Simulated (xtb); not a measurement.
# C2H4OSe (SMILES C1OC[Se]1) at 3 levels

Aim: a comparison of 3 runs (GFN2-xTB, GFN0-xTB, GFN1-xTB) of C2H4OSe. 

The results are computed with xtb 6.7.1.

3 further runs of the same task are left out: 3 set aside as unsound or not needed.

**1. Starting point**

The species is C2H4OSe (8 atoms), meant as a singlet with charge 0. SMILES: `C1OC[Se]1`. Geometry: optimised at GFN2-xTB.

Bond lengths: C1–O2 1.406 Å, O2–C3 1.406 Å, C1–Se4 1.985 Å, C3–Se4 1.985 Å, C1–H5 1.095 Å, C1–H6 1.095 Å, C3–H7 1.095 Å, C3–H8 1.095 Å. Some angles: C1–O2–C3 102.4°, O2–C1–Se4 95.3°, O2–C3–Se4 95.3°, C1–Se4–C3 67.0°, O2–C1–H5 112.3°, O2–C1–H6 112.2°, Se4–C1–H5 112.7°, Se4–C1–H6 112.9°, O2–C3–H7 112.3°, O2–C3–H8 112.2°.

**2. Energy and forces at GFN2-xTB (run 1)**

start.xyz

```xyz
8
start
C     -0.47725800     0.94527300    -0.24526800
O      0.50257500     0.44921700     0.63266500
C      0.54865700    -0.91446000     0.29450200
Se    -0.87173500    -0.80795100    -1.08869500
H     -0.06966100     1.67354700    -0.95438900
H     -1.33657300     1.36406800     0.28808900
H      1.51948500    -1.20757700    -0.11872900
H      0.27651000    -1.55931800     1.13602500
```

The run is started by

```bash
$ xtb start.xyz --gfn2 --grad --json > xtb.out 2> xtb.err
```

The log of the run:

```text
* xtb version 6.7.1
[...]
          :  # basis functions                  26          :
[...]
          :  # electrons                        24          :
[...]
          :  Hamiltonian                  GFN2-xTB          :
[...]
          :  net charge                          0          :
          :  unpaired electrons                  0          :
[...]
   *** convergence criteria satisfied after 11 iterations ***
[...]
         ::                     SUMMARY                     ::
         :::::::::::::::::::::::::::::::::::::::::::::::::::::
         :: total energy             -13.515231185066 Eh    ::
         :: gradient norm              0.000355296205 Eh/a0 ::
         :: HOMO-LUMO gap              2.720455297491 eV    ::
         ::.................................................::
         :: SCC energy               -13.602584768804 Eh    ::
         :: -> isotropic ES            0.019657403672 Eh    ::
         :: -> anisotropic ES          0.001221412164 Eh    ::
         :: -> anisotropic XC          0.002330339074 Eh    ::
         :: -> dispersion             -0.004178127884 Eh    ::
         :: repulsion energy           0.087353583738 Eh    ::
         :: add. restraining           0.000000000000 Eh    ::
         :: total charge               0.000000000000 e     ::
         :::::::::::::::::::::::::::::::::::::::::::::::::::::
[...]
        12        2.0000           -0.3781524             -10.2901 (HOMO)
        13                         -0.2781775              -7.5696 (LUMO)
[...]
     #   Z          covCN         q      C6AA      α(0)
     1   6 C        3.812     0.111    18.756     6.164
     2   8 O        1.825    -0.313    19.198     5.917
     3   6 C        3.812     0.111    18.755     6.164
     4  34 Se       2.049    -0.122   239.861    26.986
     5   1 H        0.924     0.053     2.284     2.363
     6   1 H        0.924     0.054     2.274     2.358
     7   1 H        0.924     0.053     2.285     2.364
     8   1 H        0.924     0.054     2.275     2.359
[...]
molecular dipole:
                 x           y           z       tot (Debye)
 q only:       -0.044      -0.046      -0.075
   full:        0.126       0.106       0.125       0.525
molecular quadrupole (traceless):
[...]
          | TOTAL ENERGY              -13.515231185066 Eh   |
          | GRADIENT NORM               0.000355296205 Eh/α |
          | HOMO-LUMO GAP               2.720455297491 eV   |
           -------------------------------------------------
[...]
```

Standard error:

```text
normal termination of xtb
```

Wall time 0.052 s (1 thread of AMD EPYC 7R43 (Zen 3), shared host).

**3. Energy and gradient at GFN0-xTB (run 2)**

.CHRG

```
0
```

.UHF

```
0
```

mol.coord

```
$coord
     -0.901886910787      1.786307083003     -0.463489347135  c
      0.949729107084      0.848897100526      1.195563578636  o
      1.036811466359     -1.728078951925      0.556528123155  c
     -1.647340403251     -1.526806112118     -2.057335383249  se
     -0.131640211568      3.162545486689     -1.803533826355  h
     -2.525756915569      2.577714935366      0.544409309517  h
      2.871410500477     -2.281989804397     -0.224365293051  h
      0.522528170720     -2.946683961199      2.146776120728  h
$end
```

The run is started by

```bash
$ xtb mol.coord --gfn 0 --grad > xtb.out
```

The log of the run:

```text
* xtb version 6.7.1
[...]
          :  # basis functions                  30          :
[...]
          :  # electrons                        24          :
[...]
 Zeroth order Hamiltonian       ...        0 min,  0.000 sec ( 11.080%)
[...]
         ::                     SUMMARY                     ::
         :::::::::::::::::::::::::::::::::::::::::::::::::::::
         :: total energy             -12.915601083358 Eh    ::
         :: gradient norm              0.047865476396 Eh/a0 ::
         :: HOMO-LUMO gap              2.941235523900 eV    ::
         ::.................................................::
         :: H0 energy                -12.962692463997 Eh    ::
         :: repulsion energy           0.095748408642 Eh    ::
         :: electrostat energy        -0.023189385586 Eh    ::
         :: -> Gsolv                   0.000000000000 Eh    ::
         ::    -> Gsasa                0.000000000000 Eh    ::
         ::    -> Gshift               0.000000000000 Eh    ::
         :: dispersion energy         -0.001727029141 Eh    ::
         :: short-range corr.         -0.023740613275 Eh    ::
         :: add. restraining           0.000000000000 Eh    ::
         :: total charge               0.000000000000 e     ::
         :::::::::::::::::::::::::::::::::::::::::::::::::::::
[...]
        12        2.0000           -0.3940598             -10.7229 (HOMO)
        13                         -0.2859714              -7.7817 (LUMO)
[...]
     #   Z          covCN         q      C6AA      α(0)
     1   6 c        3.812     0.143    20.473     6.519
     2   8 o        1.825    -0.342    19.557     5.985
     3   6 c        3.812     0.143    20.472     6.519
     4  34 se       2.049    -0.213   234.743    26.769
     5   1 h        0.924     0.067     2.120     2.277
     6   1 h        0.924     0.068     2.113     2.273
     7   1 h        0.924     0.067     2.120     2.277
     8   1 h        0.924     0.067     2.113     2.273
[...]
          | TOTAL ENERGY              -12.915601083358 Eh   |
          | GRADIENT NORM               0.047865476396 Eh/α |
          | HOMO-LUMO GAP               2.941235523900 eV   |
           -------------------------------------------------
[...]
```

Standard error:

```text
normal termination of xtb
```

It took 0.048 s on 1 thread of AMD EPYC 7R43 (Zen 3), shared host.

**4. Energy and forces at GFN1-xTB (run 3)**

detailed.inp

```
$chrg 0
$spin 0
$end
```

start.xyz

```xyz
8

C     -0.477258     0.945273    -0.245268
O      0.502575     0.449217     0.632665
C      0.548657    -0.914460     0.294502
Se    -0.871735    -0.807951    -1.088695
H     -0.069661     1.673547    -0.954389
H     -1.336573     1.364068     0.288089
H      1.519485    -1.207577    -0.118729
H      0.276510    -1.559318     1.136025
```

The run is started by

```bash
$ xtb start.xyz --json --gfn 1 -I detailed.inp --grad | tee xtb.out
```

The log of the run:

```text
* xtb version 6.7.1
[...]
          :  # basis functions                  30          :
[...]
          :  # electrons                        24          :
[...]
          :  Hamiltonian                  GFN1-xTB          :
[...]
          :  net charge                          0          :
          :  unpaired electrons                  0          :
[...]
   *** convergence criteria satisfied after 10 iterations ***
[...]
         ::                     SUMMARY                     ::
         :::::::::::::::::::::::::::::::::::::::::::::::::::::
         :: total energy             -14.396236070448 Eh    ::
         :: gradient norm              0.020859262642 Eh/a0 ::
         :: HOMO-LUMO gap              3.547182943347 eV    ::
         ::.................................................::
         :: SCC energy               -14.481683506132 Eh    ::
         :: -> electrostatic           0.040023838870 Eh    ::
         :: repulsion energy           0.087737018304 Eh    ::
         :: dispersion energy         -0.002289582620 Eh    ::
         :: halogen bond corr.         0.000000000000 Eh    ::
         :: add. restraining           0.000000000000 Eh    ::
         :: total charge               0.000000000000 e     ::
         :::::::::::::::::::::::::::::::::::::::::::::::::::::
[...]
        12        2.0000           -0.3854729             -10.4893 (HOMO)
        13                         -0.2551163              -6.9421 (LUMO)
[...]
     #   Z sym  total        # sym  WBO       # sym  WBO       # sym  WBO
 ---------------------------------------------------------------------------
     1   6 C    3.918 --     6 H    0.988     5 H    0.988     2 O    0.971
                             4 Se   0.961
     2   8 O    2.018 --     3 C    0.971     1 C    0.971
     3   6 C    3.918 --     8 H    0.988     7 H    0.988     2 O    0.971
                             4 Se   0.961
     4  34 Se   1.937 --     1 C    0.961     3 C    0.961
     5   1 H    1.022 --     1 C    0.988
     6   1 H    1.022 --     1 C    0.988
     7   1 H    1.022 --     3 C    0.988
     8   1 H    1.022 --     3 C    0.988
 ---------------------------------------------------------------------------
[...]
          | TOTAL ENERGY              -14.396236070448 Eh   |
          | GRADIENT NORM               0.020859262642 Eh/α |
          | HOMO-LUMO GAP               3.547182943347 eV   |
           -------------------------------------------------
[...]
```

Standard error:

```text
normal termination of xtb
```

Run time: 0.049 s. Hardware: 1 thread of AMD EPYC 7R43 (Zen 3), shared host.

**5. Overview of the runs**

```tsv
run	level	energy (Eh)	dipole moment (D)	HOMO energy (eV)	LUMO energy (eV)	wall time
1	GFN2-xTB	-13.515231	0.53	-10.29	-7.57	0.052 s
2	GFN0-xTB	-12.915601	1.30	-10.72	-7.78	0.048 s
3	GFN1-xTB	-14.396236	1.54	-10.49	-6.94	0.049 s
```

**6. What came out**

| quantity | value |
| --- | --- |
| run 3: total energy | -14.39624 Eh |
| run 3: dipole moment | 1.54 D |
| run 3: HOMO energy | -10.49 eV |
| run 3: LUMO energy | -6.94 eV |
| run 3: HOMO–LUMO gap | 3.55 eV |
| run 3: dispersion energy | -6.01 kJ/mol |
| run 3: largest force on an atom | 0.764 eV/Å |

**Reading.** The dipole moment (its size) runs from 0.53 D (GFN2-xTB) to 1.54 D (GFN1-xTB). The two dipoles point in opposite directions. The HOMO–LUMO gap runs from 2.72 eV (GFN2-xTB) to 3.55 eV (GFN1-xTB). Force-field and semi-empirical energies have zeros of their own, so their totals don't compare. All runs together took 0.15 s, the longest 0.052 s.
